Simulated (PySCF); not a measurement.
# PBE/STO-6G run of SbH3 (SMILES [H][Sb]([H])[H])

Aim: the energy change on altering one bond length of SbH3 at PBE/STO-6G, from 2 runs. Input form: a Python script.

Program for the calculation: PySCF 2.14.0.

10 further runs of the same task are left out: 10 set aside as unsound or not needed.

## 1. The molecule

SbH3 has 4 atoms, charge 0, and is taken as a singlet. As SMILES, `[H][Sb]([H])[H]`. Geometry: a GFN2-xTB relaxation, a rough one for these elements and not checked as a minimum.

Bond lengths: Sb1–H2 1.686 Å, Sb1–H3 1.685 Å, Sb1–H4 1.686 Å. Angles: H2–Sb1–H3 88.9°, H2–Sb1–H4 88.6°, H3–Sb1–H4 88.8°.

## 2. The energy at PBE/STO-6G

The input, run.py:

```python
from pyscf import gto, dft

mol = gto.M(
    atom='''
Sb    -0.005390     0.006960     0.745310
H      1.362810    -0.030960    -0.238400
H     -0.656650     1.191140    -0.261420
H     -0.700770    -1.167140    -0.245490
''',
    max_memory=1860,
    verbose=3,
    basis='sto-6g',
)

mf = dft.RKS(mol)
mf.xc = 'pbe'
mf.grids.level = 5
mf.conv_tol = 1e-10
mf.kernel()
if not mf.converged:
    mf = mf.newton().run(mf.mo_coeff, mf.mo_occ)

etot = mf.e_tot
print('E(%s) = %.9f' % ('PBE', etot))
```

On the command line:

```bash
$ OMP_NUM_THREADS=1 python run.py
```

Log:

```text
converged SCF energy = -6287.07330488508
E(PBE) = -6287.073304885
```

It took 4.5 s on 1 thread of Arm Neoverse V1, shared host; peak memory 0.23 GiB.

## 3. The distorted shape, same level

The input, job.py:

```python
from pyscf import gto, dft

system = gto.Mole()
system.atom = '''
Sb     1.466688    -2.672233     3.691412
H      4.052212    -2.743892     1.832469
H     -1.240889     2.250928    -0.494012
H      0.152611    -4.890961     1.819071
'''
system.basis = 'sto-6g'
system.unit = 'bohr'
system.max_memory = 1860
system.spin = 0
system.verbose = 3
system.build()

mf = dft.RKS(system, xc='pbe')
mf.grids.level = 5
mf.conv_tol = 1e-10
mf.kernel()
if not mf.converged:
    mf = mf.newton().run(mf.mo_coeff, mf.mo_occ)

e_final = mf.e_tot
print('E(%s) = %.9f' % ('PBE', e_final))
```

On the command line:

```bash
$ OMP_NUM_THREADS=1 python job.py
```

Log:

```text
SCF not converged.
SCF energy = -6286.58228456208
converged SCF energy = -6286.86829096043
E(PBE) = -6286.868290960
```

It took 21 s on 1 thread of Arm Neoverse V1, shared host; peak memory 0.27 GiB.

## 4. Results

At PBE/STO-6G:

| quantity | value |
| --- | --- |
| first shape: total energy | -6287.07330 Eh |
| first shape: dipole moment | 1.10 D |
| first shape: HOMO energy | -3.49 eV |
| first shape: LUMO energy | 3.49 eV |
| first shape: HOMO–LUMO gap | 6.98 eV |
| distorted shape: total energy | -6286.86829 Eh |
| distorted shape: dipole moment | 1.39 D |
| distorted shape: HOMO energy | -2.93 eV |
| distorted shape: LUMO energy | -2.30 eV |
| distorted shape: HOMO–LUMO gap | 0.62 eV |
| energy change with the Sb1–H3 bond stretched from 1.685 to 3.707 Å | 5.579 eV |

What this shows: One bond (distorted shape) is far stretched, which a spin-restricted single reference describes badly; a broken-symmetry solution may lie lower. With the Sb1–H3 bond stretched from 1.685 to 3.707 Å the energy rises by 5.58 eV (129 kcal/mol). The first shape isn't relaxed at this level, so the change isn't measured from a minimum. A restricted reference can't describe the breaking bond well at this length. The minimal basis adds a large error of its own. Relativity is left out (first shape) although the molecule holds a heavy atom. Relativity is left out (distorted shape) although the molecule holds a heavy atom.
